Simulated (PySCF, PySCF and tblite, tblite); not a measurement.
# C7H13BO2: conformers and averaged spectra, part 4 of 4

PySCF and tblite. Atoms count from 0.

## Step 10: Shieldings, conformer 4: wB97X-D/6-31G*

What the job is given:

```
{"job": {"xc": "wB97X-D", "basis": "6-31G*", "kind": "nmr", "pop": false}, "charge": 0, "multiplicity": 1}
O      2.979263     1.661915     0.626927
B      2.271555     0.844254    -0.197790
O      2.374848     0.899064    -1.552648
C      1.321258    -0.198010     0.485225
C      1.009246    -1.538641    -0.148493
C     -0.076760    -0.532930     0.001148
C     -1.185058    -0.710753     1.034063
C     -2.476034    -0.380218     0.283367
C     -2.032298     0.670820    -0.730963
C     -0.692509     0.127245    -1.224381
H      3.568218     2.295264     0.214262
H      2.987934     1.541106    -1.912593
H      1.423301    -0.226533     1.565360
H      1.401548    -1.711341    -1.139365
H      1.012481    -2.410931     0.488568
H     -1.196861    -1.717671     1.451831
H     -1.043209    -0.005799     1.856205
H     -2.840969    -1.264782    -0.241276
H     -3.263951    -0.022896     0.945488
H     -1.885060     1.628229    -0.228540
H     -2.752227     0.808775    -1.536945
H     -0.861478    -0.626560    -1.997273
H     -0.047988     0.897379    -1.640764
```

Output:

```text
coarse grid: 18920 points
cycle   1  E = -449.7310081377  dE =  2.045e+00  |g| = 8.738e-01  |ddm| = 4.287e+00
cycle   2  E = -449.7565477342  dE = -2.554e-02  |g| = 8.565e-01  |ddm| = 1.185e+00
cycle   3  E = -449.8858756202  dE = -1.293e-01  |g| = 5.500e-02  |ddm| = 5.647e-01
cycle   4  E = -449.8865448183  dE = -6.692e-04  |g| = 2.471e-02  |ddm| = 7.587e-02
cycle   5  E = -449.8866999334  dE = -1.551e-04  |g| = 4.837e-03  |ddm| = 2.899e-02
cycle   6  E = -449.8867065426  dE = -6.609e-06  |g| = 1.081e-03  |ddm| = 6.914e-03
final grid: 181920 points
cycle   7  E = -449.7961822234  dE = -1.855e-04  |g| = 7.373e-03  |ddm| = 4.955e-02
cycle   8  E = -449.7961895394  dE = -7.316e-06  |g| = 6.085e-03  |ddm| = 1.377e-02
cycle   9  E = -449.7961980117  dE = -8.472e-06  |g| = 6.742e-04  |ddm| = 5.743e-03
cycle  10  E = -449.7961981252  dE = -1.135e-07  |g| = 4.398e-04  |ddm| = 1.150e-03
cycle  11  E = -449.7961981695  dE = -4.421e-08  |g| = 6.100e-05  |ddm| = 3.962e-04
cycle  12  E = -449.7961981705  dE = -1.088e-09  |g| = 3.308e-05  |ddm| = 9.759e-05
cycle  13  E = -449.7961981709  dE = -3.055e-10  |g| = 7.482e-06  |ddm| = 4.279e-05
converged SCF energy = -449.7961981709

GIAO shielding tensors (ppm)
atom      isotropic    diamagn.    paramagn.     s11        s22        s33       span
  0 O      231.498     383.266    -151.768    151.744    268.138    274.611    122.867
  1 B       88.510     199.735    -111.224     67.315     92.826    105.389     38.075
  2 O      238.687     387.043    -148.355    168.264    267.649    280.149    111.885
  3 C      180.681     252.960     -72.278    144.724    182.606    214.714     69.989
  4 C      174.542     256.844     -82.302    149.252    175.428    198.945     49.693
  5 C      169.400     240.932     -71.532    141.085    157.175    209.940     68.855
  6 C      158.671     247.094     -88.423    129.643    161.813    184.556     54.914
  7 C      167.925     246.051     -78.125    146.392    175.719    181.665     35.273
  8 C      167.784     246.858     -79.074    146.421    176.372    180.560     34.138
  9 C      163.023     246.794     -83.771    139.846    166.954    182.268     42.423
 10 H       29.600      26.624       2.976     24.291     24.658     39.851     15.560
 11 H       29.836      27.606       2.230     24.207     24.879     40.422     16.215
 12 H       32.432      32.927      -0.495     25.365     31.193     40.737     15.372
 13 H       31.696      32.615      -0.919     26.307     29.565     39.214     12.907
 14 H       31.562      32.115      -0.552     26.227     28.352     40.108     13.882
 15 H       30.859      31.220      -0.361     25.597     30.183     36.795     11.198
 16 H       30.539      31.930      -1.392     24.384     30.661     36.572     12.188
 17 H       30.712      30.406       0.307     26.287     28.441     37.409     11.122
 18 H       30.742      29.663       1.079     26.234     27.806     38.185     11.951
 19 H       30.778      31.335      -0.557     26.364     29.053     36.917     10.553
 20 H       30.784      30.220       0.564     26.116     28.043     38.193     12.077
 21 H       30.677      31.933      -1.256     25.172     29.885     36.974     11.802
 22 H       30.362      32.485      -2.122     23.613     31.244     36.230     12.617
```

Wall time 62 s (1 thread of AMD EPYC, shared host).

In short: HOMO -8.86 eV, LUMO 3.66 eV; dipole 2.60 D.

## Step 11: Single-point energy, conformer 4: B3LYP/6-31G*

Changed since step 10:

```diff
@@ -1,2 +1,2 @@
-{"job": {"xc": "wB97X-D", "basis": "6-31G*", "kind": "nmr", "pop": false}, "charge": 0, "multiplicity": 1}
+{"job": {"xc": "B3LYP", "basis": "6-31G*", "kind": "sp"}, "charge": 0, "multiplicity": 1}
 O      2.979263     1.661915     0.626927
```

Output:

```text
coarse grid: 18920 points
cycle   1  E = -449.8018930755  dE =  1.541e+00  |g| = 1.022e+00  |ddm| = 4.378e+00
cycle   2  E = -449.6317606464  dE =  1.701e-01  |g| = 1.397e+00  |ddm| = 2.088e+00
cycle   3  E = -450.0195252489  dE = -3.878e-01  |g| = 8.934e-02  |ddm| = 1.228e+00
cycle   4  E = -450.0209602679  dE = -1.435e-03  |g| = 4.021e-02  |ddm| = 1.130e-01
cycle   5  E = -450.0213448902  dE = -3.846e-04  |g| = 6.889e-03  |ddm| = 4.336e-02
cycle   6  E = -450.0213553207  dE = -1.043e-05  |g| = 2.018e-03  |ddm| = 7.972e-03
cycle   7  E = -450.0213562619  dE = -9.412e-07  |g| = 4.011e-04  |ddm| = 2.047e-03
final grid: 181920 points
cycle   8  E = -449.9385892277  dE = -4.730e-05  |g| = 8.213e-03  |ddm| = 3.109e-02
cycle   9  E = -449.9385790046  dE =  1.022e-05  |g| = 1.046e-02  |ddm| = 2.108e-02
cycle  10  E = -449.9386071024  dE = -2.810e-05  |g| = 8.074e-04  |ddm| = 1.202e-02
cycle  11  E = -449.9386072397  dE = -1.373e-07  |g| = 2.781e-04  |ddm| = 9.993e-04
cycle  12  E = -449.9386072572  dE = -1.758e-08  |g| = 4.898e-05  |ddm| = 2.557e-04
cycle  13  E = -449.9386072576  dE = -3.184e-10  |g| = 2.964e-05  |ddm| = 5.347e-05
converged SCF energy = -449.9386072576
```

It took 28 s on 1 thread of AMD EPYC, shared host.

Key values: HOMO -6.76 eV, LUMO 1.31 eV; dipole 2.53 D.

## Step 12: The ensemble: properties at wB97X-D/6-31G*

What the job is given:

```
{"job": {"study": "conf", "smiles": "OB(O)[C@@H]1CC12CCCC2", "search": {"seed": 3589, "n_embed": 200, "ff_keep": 26, "window": 3.0, "nmax": 10, "temps": [200, 250, 298.15, 350, 400], "t_ref": 298.15, "order": 0.001}, "level": {"nmr": {"xc": "wB97X-D", "basis": "6-31G*"}, "sp": {"xc": "B3LYP", "basis": "6-31G*"}}, "kind": "conf"}, "charge": 0, "multiplicity": 1}
O      3.246189     0.564170    -1.358630
B      2.380042    -0.138181    -0.567425
O      2.431939    -1.486050    -0.637755
C      1.361231     0.565670     0.403363
C      0.858251    -0.144965     1.643978
C     -0.083941     0.123609     0.523716
C     -1.196485     1.155024     0.690824
C     -2.319549     0.677761    -0.232666
C     -2.146781    -0.838852    -0.249205
C     -0.630974    -1.008700    -0.332607
H      3.199556     1.515965    -1.296502
H      3.089305    -1.809490    -1.254736
H      1.502298     1.637309     0.528597
H      1.199507    -1.157709     1.792647
H      0.764685     0.431217     2.553274
H     -1.542182     1.161889     1.727231
H     -0.865871     2.164015     0.442255
H     -3.304641     0.987077     0.114888
H     -2.169773     1.073393    -1.238640
H     -2.669641    -1.313016    -1.078762
H     -2.519358    -1.263848     0.684210
H     -0.290375    -1.981413     0.015829
H     -0.298186    -0.887890    -1.365484
```

Output:

```text
conformer  sym    E(xTB)   E(DFT)   G(298.15 K)  weight  dipole/D
    1     C1      0.000    0.051    0.109   0.4515    1.270
    2     C1      0.075    0.000    0.000   0.5429    1.243
    3     C1      1.357    3.222    3.041   0.0032    2.504
    4     C1      1.316    3.338    3.217   0.0024    2.533

mean shielding (ppm) by class
class atoms           200 K      250 K   298.15 K      350 K      400 K
  0 O  0,2          233.814    233.807    233.806    233.812    233.824
  1 B  1             88.341     88.339     88.338     88.339      88.34
  2 C  3            180.071    180.067    180.067     180.07    180.075
  3 C  4            173.124    173.143    173.157     173.17    173.181
  4 C  5             169.09    169.087    169.086    169.087     169.09
  5 C  6            158.591    158.584    158.581    158.579    158.579
  6 C  7            167.984    167.983    167.982    167.982    167.981
  7 C  8            167.758    167.759    167.759     167.76    167.759
  8 C  9            161.304    161.341    161.367    161.387    161.402
  9 H  10,11         28.851     28.852     28.855     28.861     28.868
 10 H  12            32.841     32.842     32.842      32.84     32.836
 11 H  13             31.47     31.472     31.474     31.476     31.478
 12 H  14            31.637     31.635     31.634     31.633     31.632
 13 H  15            30.696     30.699     30.701     30.703     30.705
 14 H  16            30.786     30.783      30.78     30.778     30.776
 15 H  17            30.716     30.716     30.716     30.716     30.716
 16 H  18            30.737     30.737     30.738     30.738     30.737
 17 H  19            30.773     30.774     30.774     30.774     30.774
 18 H  20            30.742     30.742     30.743     30.743     30.743
 19 H  21            30.642     30.643     30.643     30.644     30.644
 20 H  22            30.434     30.431     30.429     30.428     30.427
```

The search (ETKDG and KDG, UFF, GFN2-xTB) embedded 200 structures, kept 17 distinct ones after the force field and 5 after xTB; 4 were carried on (window 3.0 kcal/mol at the search's own energies). Energies: B3LYP/6-31G* with D3(BJ).

Conformer by conformer (298 K):

```
no.  group  mirror pair  ΔE xTB  ΔE DFT    ΔG  weight (%)  μ (D)  H10–O0–B1–O2 (°)  O0–B1–O2–H11 (°)  O0–B1–C3–C4 (°)     A, B, C (GHz)
  1     C1           no    0.00    0.05  0.11        45.1   1.27               180                 1             -151  2.48, 0.81, 0.76
  2     C1           no    0.07    0.00  0.00        54.3   1.24              -180                 0             -154  2.50, 0.81, 0.76
  3     C1           no    1.36    3.22  3.04         0.3   2.50                 0                 0             -153  2.50, 0.81, 0.76
  4     C1           no    1.32    3.34  3.22         0.2   2.53                 0                 1             -150  2.47, 0.81, 0.76
```

Energies in kcal/mol. ΔG holds xTB vibrations and rotation, symmetry numbers and mirror pairs.

Weights (%) by temperature:

```
no.  200 K  250 K  298 K  350 K  400 K
  2   56.5   55.3   54.3   53.3   52.4
  1   43.5   44.5   45.1   45.5   45.6
  3    0.0    0.1    0.3    0.7    1.1
  4    0.0    0.1    0.2    0.5    0.9
```

Other ways of weighting, at the same temperature:

```
                                  scheme    2   1   3   4  mean μ (D)
                         DFT free energy   54  45   0   0        1.26
            DFT energy, symmetry counted   52  48   0   0        1.26
                        DFT energy alone   52  48   0   0        1.26
            xTB energy, symmetry counted   42  48   5   5        1.38
                         xTB free energy   43  44   7   6        1.42
                   lowest conformer only  100   0   0   0        1.24
                           equal weights   25  25  25  25        1.89
conformers found from three starts alone    0   0  57  43        2.52
```

Shifts against references run at the same level (17O H2O 326.7, 1H TMS 32.52, 13C TMS 196.9 ppm of shielding), by class of atoms, at 298 K:

```
   atoms                               environment     no. 2     no. 1     no. 3   average
      C6                         sp3 CH2 in a ring      38.0      38.6      37.8      38.3
      C9                         sp3 CH2 in a ring      37.0      33.6      37.2      35.5
      C8                         sp3 CH2 in a ring      29.1      29.1      29.2      29.1
      C7                         sp3 CH2 in a ring      28.8      28.9      28.8      28.9
      C5                three-membered-ring carbon      27.6      27.9      27.2      27.8
      C4                three-membered-ring carbon      24.5      22.8      24.2      23.7
      C3                three-membered-ring carbon      16.6      17.0      15.7      16.8
H10, H11         hydrogen on an oxygen bonded to B      3.65      3.69      2.75      3.66
     H22          hydrogen on an sp3 CH2 in a ring      1.98      2.22      1.95      2.09
     H21          hydrogen on an sp3 CH2 in a ring      1.89      1.85      1.84      1.87
     H15          hydrogen on an sp3 CH2 in a ring      1.95      1.66      1.94      1.82
     H17          hydrogen on an sp3 CH2 in a ring      1.79      1.82      1.79      1.80
     H18          hydrogen on an sp3 CH2 in a ring      1.79      1.77      1.81      1.78
     H20          hydrogen on an sp3 CH2 in a ring      1.79      1.76      1.79      1.77
     H19          hydrogen on an sp3 CH2 in a ring      1.76      1.73      1.74      1.74
     H16          hydrogen on an sp3 CH2 in a ring      1.62      1.88      1.72      1.74
     H13  hydrogen on a three-membered-ring carbon      1.14      0.93      1.04      1.04
     H14  hydrogen on a three-membered-ring carbon      0.80      0.98      0.78      0.88
     H12  hydrogen on a three-membered-ring carbon     -0.24     -0.43      0.27     -0.32
  O0, O2                     oxygen bonded to B, H      92.4      93.4      90.5      92.9
      B1                    boron bonded to C, 2 O  88.4 (σ)  88.2 (σ)  88.8 (σ)  88.3 (σ)
```

Effective distances for nuclear Overhauser effects, ⟨r⁻⁶⟩^(−1/6) over all pairs of two classes (Å): H15···H16 1.76; H21···H22 1.76; H17···H18 1.77; H19···H20 1.77; H13···H14 1.81; H16···H18 2.39; H15···H17 2.40; H19···H22 2.43.

## Step 13: What came out

The summary covers parts 1 to 4.

```
                            quantity                                                                        value
                          conformers                          4; the first in weight is no. 2 (C1), 54 % at 298 K
             root-mean-square dipole                                                                       1.27 D
averaged 13C shifts (wB97X-D/6-31G*)                                 38.3, 35.5, 29.1, 28.9, 27.8, 23.7, 16.8 ppm
 averaged 1H shifts (wB97X-D/6-31G*)  3.66, 2.09, 1.87, 1.82, 1.80, 1.78, 1.77, 1.74, 1.74, 1.04, 0.88, -0.32 ppm
```

At 298 K conformer 2 holds 54 % of the ensemble (56 % at 200 K, 52 % at 400 K). Among conformers over 5 %, C9 differs by 3.4 ppm, while the average moves by 0.1 ppm from 200 to 400 K. Protons on O, N, S or Se exchange and bind to solvent, so their values hold for the lone molecule only.
